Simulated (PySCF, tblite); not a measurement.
# C7H7F: deprotonation

What do calculations give for the deprotonation of C7H7F (`Cc1ccc(F)cc1`)?

Programs: tblite 0.8.0 and PySCF 2.14.0, with routines of our own; each step states its level. All values are computed. Atoms count from 0.

## 1. The starting structure

15 atoms, charge 0, multiplicity 1; geometry from: start built from the parent or by distance geometry.

## 2. Geometry optimisation with GFN2-xTB

What the job is given:

```
{"job": {"kind": "relax", "xc": "GFN2-xTB", "basis": "xTB"}, "charge": 0, "multiplicity": 1}
C      2.206400    -0.232100    -0.072100
C      0.710800    -0.069900    -0.048200
C     -0.073700    -1.194800     0.109800
C     -1.482800    -1.028100     0.125000
C     -2.062400     0.213600     0.063500
F     -3.433600     0.378900     0.079700
C     -1.210200     1.302600    -0.089400
C      0.173600     1.195400    -0.114800
H      2.538800    -0.955100     0.721800
H      2.565700    -0.606900    -1.029800
H      2.734700     0.725800     0.149300
H      0.335100    -2.168800     0.179300
H     -2.128300    -1.932500     0.267600
H     -1.655600     2.289800    -0.161200
H      0.772600     2.098200    -0.224300
```

Run with:

```bash
$ OMP_NUM_THREADS=1 python redox_run.py task.json out
```

One launch serves the whole session: the jobs run in the order shown.

The program printed:

```text
step      E/eV     max force
  0    -633.27051    2.491
  1    -633.43575    0.851
  2    -633.47318    0.536
  3    -633.49181    0.291
  4    -633.50052    0.183
  5    -633.50268    0.123
  6    -633.50400    0.105
  7    -633.50545    0.098
  8    -633.50637    0.067
  9    -633.50674    0.041
 10    -633.50693    0.037
 11    -633.50712    0.033
 12    -633.50728    0.028
 13    -633.50738    0.021
 14    -633.50744    0.018
 15    -633.50750    0.016
 16    -633.50755    0.018
 17    -633.50760    0.025
 18    -633.50764    0.024
 19    -633.50769    0.015
 20    -633.50772    0.015
 21    -633.50775    0.011
 22    -633.50777    0.014
 23    -633.50779    0.012
 24    -633.50782    0.013
 25    -633.50783    0.012
 26    -633.50785    0.010
```

Relaxation path:

```tsv
step	energy from step 0 (eV)	largest force (eV/Å)
0	0.0000	2.4906
1	-0.1652	0.8507
2	-0.2027	0.5362
3	-0.2213	0.2906
4	-0.2300	0.1830
5	-0.2322	0.1227
6	-0.2335	0.1052
7	-0.2349	0.0985
8	-0.2359	0.0671
9	-0.2362	0.0409
10	-0.2364	0.0374
11	-0.2366	0.0326
12	-0.2368	0.0277
13	-0.2369	0.0209
14	-0.2369	0.0175
15	-0.2370	0.0161
16	-0.2370	0.0182
17	-0.2371	0.0252
18	-0.2371	0.0235
19	-0.2372	0.0153
20	-0.2372	0.0146
21	-0.2372	0.0108
22	-0.2373	0.0136
23	-0.2373	0.0122
24	-0.2373	0.0131
25	-0.2373	0.0121
26	-0.2373	0.0103
```

Close pairs (by a distance rule), those that changed most:

```tsv
bond	before (Å)	after (Å)	change (Å)
C3–H12	1.120	1.078	-0.042
C2–C3	1.419	1.382	-0.037
C0–H8	1.124	1.088	-0.036
C4–F5	1.381	1.352	-0.029
C0–H10	1.116	1.087	-0.029
C2–H11	1.059	1.080	+0.022
C1–C7	1.376	1.389	+0.013
C3–C4	1.372	1.383	+0.011
```

The end geometry stands in the next job.

## 3. Infrared spectrum with GFN2-xTB

What the job is given:

```
{"job": {"kind": "ir", "xc": "GFN2-xTB", "basis": "xTB"}, "charge": 0, "multiplicity": 1}
C      2.216386    -0.235466    -0.050568
C      0.727645    -0.069578    -0.011433
C     -0.098194    -1.181460     0.114303
C     -1.473940    -1.049591     0.141982
C     -2.021337     0.216168     0.043546
F     -3.365437     0.356793     0.077937
C     -1.230255     1.340985    -0.088443
C      0.144570     1.186886    -0.115077
H      2.542660    -0.955907     0.696665
H      2.525298    -0.605870    -1.028169
H      2.718130     0.711575     0.129995
H      0.342161    -2.164737     0.191129
H     -2.119278    -1.908113     0.239198
H     -1.688764     2.314034    -0.166745
H      0.771530     2.060259    -0.218145
```

The program printed:

```text
mode    cm-1     km/mol
  1       8.1      0.44
  2     136.1      0.54
  3     301.0      0.93
  4     335.2      5.39
  5     378.5      0.00
  6     397.4      5.22
  7     431.6      3.73
  8     477.6      0.60
  9     611.2      0.65
 10     654.5      1.35
 11     733.3     23.97
 12     802.5     39.18
 13     865.0     13.08
 14     868.2      0.01
 15     908.0      0.55
 16     923.1      0.01
 17    1009.4      3.17
 18    1017.6     14.27
 19    1033.3     12.25
 20    1125.9      1.62
 21    1165.9     40.47
 22    1206.6     68.08
 23    1265.8      0.50
 24    1268.6     30.33
 25    1326.9      0.33
 26    1404.1      6.19
 27    1415.5      4.92
 28    1479.8      6.35
 29    1483.5     11.80
 30    1493.4    103.13
 31    1594.1      3.74
 32    1609.0      5.53
 33    3003.1     23.96
 34    3032.1     20.51
 35    3047.6     19.88
 36    3083.8     30.65
 37    3085.8     17.51
 38    3109.2     28.45
 39    3110.6      9.14
ZPE 306.260  H(298)-E 327.925  G(298)-E 222.163 kJ/mol  S 354.73 J/(mol K)
```

The strongest bands and the atoms that carry them (share of the mass-weighted mode):

```tsv
cm⁻¹	km/mol	atoms
733	24.0	F5 23 %, C0 22 %, C7 11 %, C6 10 %
802	39.2	H13 18 %, H12 17 %, H14 16 %, H11 15 %
1166	40.5	H13 33 %, H12 32 %, C4 11 %
1207	68.1	H11 31 %, H14 30 %, C4 15 %, C1 11 %
1269	30.3	C1 31 %, C4 23 %
1493	103.1	C1 16 %, C4 16 %, C3 13 %, C6 11 %
3084	30.6	H14 56 %, H11 32 %
3109	28.4	H13 71 %, H12 17 %
```

## 4. Optimising the geometry at PBE0-D3(BJ)/ma-def2-SVP

The job, as its differences from that of step 3:

```diff
@@ -1,2 +1,2 @@
-{"job": {"kind": "ir", "xc": "GFN2-xTB", "basis": "xTB"}, "charge": 0, "multiplicity": 1}
+{"job": {"xc": "PBE0", "basis": "ma-def2-SVP", "d3": "d3bj", "grid": 1, "kind": "geom"}, "charge": 0, "multiplicity": 1}
 C      2.216386    -0.235466    -0.050568
```

The program printed:

```text
step   0  E = -370.13556996  max force = 0.013196
step   1  E = -370.13707387  max force = 0.001755
step   2  E = -370.13708710  max force = 0.000173
optimisation converged
```

Run time: 62 s. Hardware: 1 thread of Arm Neoverse N1, shared host.

Along the way:

```tsv
step	energy from step 0 (eV)	largest force component (eV/Å)
0	0.0000	0.6786
1	-0.0409	0.0902
2	-0.0413	0.0089
```

Distances of close pairs at the start and the end, largest changes first:

```tsv
bond	before (Å)	after (Å)	change (Å)
C2–H11	1.080	1.094	+0.014
C7–H14	1.080	1.093	+0.013
C3–H12	1.078	1.092	+0.013
C6–H13	1.079	1.092	+0.013
C0–H9	1.090	1.103	+0.013
C0–H8	1.088	1.100	+0.012
C0–H10	1.087	1.099	+0.012
C4–F5	1.352	1.340	-0.012
```

The final coordinates are the input of the step that follows.

```tsv
at the end point	value
point group (found at 0.08 Å tolerance)	C1
rotational constants (GHz, main isotopes)	5.518, 1.430, 1.144
dipole moment (D)	2.08
```

## 5. Single point (C7H7F): wB97X-D3(BJ)/ma-def2-TZVP

Geometry: PBE0-D3(BJ)/ma-def2-SVP.

What the job is given:

```
{"job": {"kind": "sp", "xc": "wB97X", "basis": "ma-def2-TZVP", "d3": "d3bj", "grid": 2}, "charge": 0, "multiplicity": 1}
C      2.228628    -0.237745    -0.088165
C      0.737197    -0.072188    -0.019770
C     -0.102466    -1.185667     0.116850
C     -1.488298    -1.052307     0.161374
C     -2.039318     0.219435     0.068436
F     -3.370902     0.358884     0.119560
C     -1.244460     1.348272    -0.069055
C      0.140814     1.190458    -0.111256
H      2.588168    -0.959261     0.660894
H      2.543127    -0.611004    -1.076954
H      2.747767     0.715505     0.084301
H      0.336658    -2.184365     0.193931
H     -2.143203    -1.918734     0.270565
H     -1.709731     2.333289    -0.137503
H      0.772360     2.077066    -0.214913
```

The program printed:

```text
coarse grid: 13032 points
cycle   1  E = -371.0480223430  dE =  1.666e+00  |g| = 5.114e-01  |ddm| = 4.142e+00
cycle   2  E = -371.0653577029  dE = -1.734e-02  |g| = 5.037e-01  |ddm| = 9.208e-01
cycle   3  E = -371.1017680140  dE = -3.641e-02  |g| = 5.716e-02  |ddm| = 3.205e-01
cycle   4  E = -371.1024131793  dE = -6.452e-04  |g| = 2.277e-02  |ddm| = 1.284e-01
cycle   5  E = -371.1025269357  dE = -1.138e-04  |g| = 5.890e-03  |ddm| = 4.128e-02
cycle   6  E = -371.1025348498  dE = -7.914e-06  |g| = 1.050e-03  |ddm| = 9.711e-03
final grid: 127664 points
cycle   7  E = -371.0830810528  dE = -6.573e-05  |g| = 4.697e-03  |ddm| = 1.222e-01
cycle   8  E = -371.0830819416  dE = -8.887e-07  |g| = 4.265e-03  |ddm| = 1.092e-02
cycle   9  E = -371.0830842598  dE = -2.318e-06  |g| = 5.312e-04  |ddm| = 2.454e-03
cycle  10  E = -371.0830843046  dE = -4.483e-08  |g| = 1.883e-04  |ddm| = 1.274e-03
cycle  11  E = -371.0830843139  dE = -9.325e-09  |g| = 2.779e-05  |ddm| = 3.081e-04
converged SCF energy = -371.0830843139
```

Run time: 67 s. Hardware: 1 thread of Arm Neoverse N1, shared host; peak memory 1.4 GiB.

The fields below are evaluated on a grid from the run's orbitals.

Frontier orbitals at wB97X/ma-def2-TZVP, with the share of their density that lies nearest to each atom:

```tsv
orbital	energy (eV)	lies on
HOMO	-9.07	C1, C4 about 24 % each; 4 C atoms about 8 % each; F5 8 %
LUMO	1.11	H8, H9, H10 about 21 % each; H11, H14 about 13 % each
```

ELF in a plane through or near 13 of the atoms.

Ten even steps from ' ' (0.00) to '@' (1.00):
```
                                                        
                                                        
                                                        
                      ++%%##      **%%**..              
                    ==@@@@@@::  ==@@@@@@%%              
            ::==..  ::@@@@@@==..**@@@@@@##              
          ==@@@@@@--  ++@@@@++##==%%@@##..              
          ++@@@@@@##  ..++....@@--++++::  ..--..        
          --%%@@@@##----##**==##--**%%::::####==        
            --++::..@@**==++::  --**::--##++%%**..      
            ::++::..%%++==++::  --++::==##==%%++..      
          ..==####++----####==##--**%%::--####==        
            --****::  ..++--::@@++::++::  ::--..        
            ..--::    **@@%%++##==%%@@##..              
                    ==@@@@@@==..**@@@@@@##              
                    ++@@@@@@::  ==@@@@@@%%              
                      **%%**      **%%**..              
                                                        
                                                        
                                                        
```
The map spans 12.0 Å across and 9.5 Å up, centred on the molecule. Atoms in the plane (x, y in Å): C0 (-2.2, 0.0), C1 (-0.7, 0.0), C2 (0.0, -1.2), C3 (1.4, -1.2), C4 (2.1, 0.0), F5 (3.4, 0.0), C6 (1.4, 1.2), C7 (0.0, 1.2), H10 (-2.6, 1.0), H11 (-0.6, -2.1), H12 (1.9, -2.2), H13 (1.9, 2.1), H14 (-0.6, 2.2).

On the surface of density 0.002 e/bohr³ the electrostatic potential runs from -0.79 V near F5 to 1.00 V near H14.

## 6. Optimising the geometry with GFN2-xTB

This step treats C₇H₆F−, `[CH2-]c1ccc(F)cc1`.

What the job is given:

```
{"job": {"kind": "relax", "xc": "GFN2-xTB", "basis": "xTB"}, "charge": -1, "multiplicity": 1}
C      2.244900    -0.243900    -0.093400
C      0.726500    -0.063500    -0.042800
C     -0.085000    -1.193300     0.120000
C     -1.490800    -1.037700     0.140800
C     -2.042500     0.215600     0.079800
F     -3.381900     0.357200     0.110800
C     -1.244000     1.354100    -0.080100
C      0.152300     1.199500    -0.106200
H      2.552100    -0.617800    -1.078200
H      2.738400     0.712800     0.089600
H      0.329700    -2.188300     0.187100
H     -2.151700    -1.925400     0.270400
H     -1.720900     2.335600    -0.120900
H      0.779800     2.075100    -0.223800
```

The program printed:

```text
step      E/eV     max force
  0    -622.74125    4.266
  1    -623.05739    1.398
  2    -623.12202    1.072
  3    -623.19919    1.003
  4    -623.30567    1.251
  5    -623.41656    1.261
  6    -623.50192    1.399
  7    -623.57739    0.670
  8    -623.64022    0.863
  9    -623.71180    0.909
 10    -623.75742    0.729
 11    -623.80308    0.578
 12    -623.83313    0.544
 13    -623.87531    0.512
 14    -623.89089    0.340
 15    -623.90006    0.219
 16    -623.90656    0.188
 17    -623.91166    0.166
 18    -623.91431    0.214
 19    -623.91617    0.113
 20    -623.91811    0.128
 21    -623.92011    0.096
 22    -623.92119    0.076
 23    -623.92184    0.073
 24    -623.92267    0.078
 25    -623.92369    0.079
 26    -623.92463    0.071
 27    -623.92527    0.060
 28    -623.92569    0.061
 29    -623.92598    0.050
 30    -623.92621    0.038
 31    -623.92641    0.033
 32    -623.92662    0.042
 33    -623.92682    0.038
 34    -623.92695    0.024
 35    -623.92705    0.026
 36    -623.92717    0.033
 37    -623.92737    0.049
 38    -623.92766    0.053
 39    -623.92798    0.053
 40    -623.92824    0.049
 41    -623.92841    0.037
 42    -623.92854    0.034
 43    -623.92864    0.020
 44    -623.92869    0.014
 45    -623.92871    0.012
 46    -623.92873    0.012
 47    -623.92875    0.009
```

Along the way: (not every step is listed)

```tsv
step	energy from step 0 (eV)	largest force (eV/Å)
0	0.0000	4.2662
1	-0.3161	1.3978
2	-0.3808	1.0721
3	-0.4579	1.0028
4	-0.5644	1.2508
5	-0.6753	1.2614
6	-0.7607	1.3986
7	-0.8361	0.6701
8	-0.8990	0.8629
11	-1.0618	0.5785
14	-1.1496	0.3403
17	-1.1704	0.1655
20	-1.1769	0.1281
23	-1.1806	0.0734
26	-1.1834	0.0713
29	-1.1847	0.0501
32	-1.1854	0.0419
35	-1.1858	0.0260
38	-1.1864	0.0535
41	-1.1872	0.0371
42	-1.1873	0.0340
43	-1.1874	0.0199
44	-1.1874	0.0139
45	-1.1875	0.0124
46	-1.1875	0.0118
47	-1.1875	0.0090
```

Distances of close pairs at the start and the end, largest changes first:

```tsv
bond	before (Å)	after (Å)	change (Å)
C0–C1	1.530	1.362	-0.168
C4–F5	1.347	1.399	+0.052
C1–C7	1.389	1.439	+0.050
C2–C3	1.415	1.368	-0.047
C1–C2	1.401	1.439	+0.038
C6–C7	1.405	1.368	-0.037
C3–H11	1.114	1.085	-0.029
C3–C4	1.371	1.389	+0.019
```

The next job starts from the end point, and lists it.

## 7. Infrared spectrum with GFN2-xTB

What the job is given:

```
{"job": {"kind": "ir", "xc": "GFN2-xTB", "basis": "xTB"}, "charge": -1, "multiplicity": 1}
C      2.129952    -0.116789    -0.257723
C      0.778053    -0.006210    -0.138647
C     -0.085851    -1.151249    -0.026569
C     -1.443659    -1.039871     0.092464
C     -2.033484     0.218134     0.106515
F     -3.423066     0.328912     0.226970
C     -1.259399     1.367482     0.004326
C      0.099331     1.262416    -0.113970
H      2.622572    -1.078204    -0.275173
H      2.768506     0.751188    -0.336770
H      0.370498    -2.135722    -0.035406
H     -2.070896    -1.920987     0.178820
H     -1.745412     2.337721     0.020843
H      0.699672     2.163131    -0.192611
```

The program printed:

```text
mode    cm-1     km/mol
  1     122.6      5.18
  2     285.0      0.32
  3     304.0      2.47
  4     374.6      0.00
  5     390.7      2.49
  6     411.6      0.27
  7     417.6      0.74
  8     531.0     42.49
  9     601.5      0.11
 10     603.6      0.69
 11     619.0      0.01
 12     712.5     98.83
 13     736.4     17.20
 14     805.7      0.06
 15     846.6     29.78
 16     872.2      1.42
 17     884.0      0.00
 18     957.4      1.78
 19     974.3     11.22
 20    1131.0      0.62
 21    1154.1     49.70
 22    1201.0     83.13
 23    1273.7      0.24
 24    1342.4      1.36
 25    1376.4     11.87
 26    1458.4     60.63
 27    1483.9    118.68
 28    1501.0      0.13
 29    1566.5     18.63
 30    1656.8    304.63
 31    2993.1     15.01
 32    2998.2    120.68
 33    3012.0    353.50
 34    3020.2     63.02
 35    3041.2    177.28
 36    3041.7    198.59
ZPE 267.376  H(298)-E 288.114  G(298)-E 188.482 kJ/mol  S 334.17 J/(mol K)
```

Which atoms move in the most intense modes:

```tsv
cm⁻¹	km/mol	atoms
712	98.8	F5 33 %, C2 14 %, C7 14 %
1201	83.1	H13 30 %, H10 30 %, C4 14 %
1484	118.7	C6 28 %, C3 27 %, C7 16 %, C2 16 %
1657	304.6	C1 31 %, C2 15 %, C7 15 %, C0 11 %
2998	120.7	H10 43 %, H11 21 %, H13 17 %, H12 11 %
3012	353.5	H12 40 %, H11 25 %, H13 18 %
3041	177.3	H9 87 %
3042	198.6	H8 87 %
```

## 8. Relaxing the molecule at PBE0-D3(BJ)/ma-def2-SVP

This step treats C₇H₆F−, `[CH2-]c1ccc(F)cc1`.

The job, as its differences from that of step 7:

```diff
@@ -1,2 +1,2 @@
-{"job": {"kind": "ir", "xc": "GFN2-xTB", "basis": "xTB"}, "charge": -1, "multiplicity": 1}
+{"job": {"xc": "PBE0", "basis": "ma-def2-SVP", "d3": "d3bj", "grid": 1, "kind": "geom"}, "charge": -1, "multiplicity": 1}
 C      2.129952    -0.116789    -0.257723
```

The program printed:

```text
step   0  E = -369.51560436  max force = 0.023760
step   1  E = -369.51843669  max force = 0.002354
step   2  E = -369.51845956  max force = 0.000330
step   3  E = -369.51845959  max force = 0.000818
step   4  E = -369.51846357  max force = 0.000857
step   5  E = -369.51846921  max force = 0.000137
optimisation converged
```

Run time: 2 min. Hardware: 1 thread of Arm Neoverse N1, shared host.

Relaxation path:

```tsv
step	energy from step 0 (eV)	largest force component (eV/Å)
0	0.0000	1.2218
1	-0.0771	0.1210
2	-0.0777	0.0170
3	-0.0777	0.0421
4	-0.0778	0.0441
5	-0.0780	0.0070
```

Close pairs (by a distance rule), those that changed most:

```tsv
bond	before (Å)	after (Å)	change (Å)
C0–C1	1.362	1.394	+0.032
C4–F5	1.399	1.376	-0.024
C2–C3	1.368	1.388	+0.020
C6–C7	1.368	1.388	+0.020
C0–H8	1.080	1.094	+0.013
C0–H9	1.080	1.094	+0.013
C2–H10	1.085	1.095	+0.010
C7–H13	1.085	1.095	+0.010
```

The final coordinates are the input of the step that follows.

```tsv
at the end point	value
point group (found at 0.08 Å tolerance)	C2v
rotational constants (GHz, main isotopes)	5.584, 1.455, 1.154
```

[end of part 1 of 3]
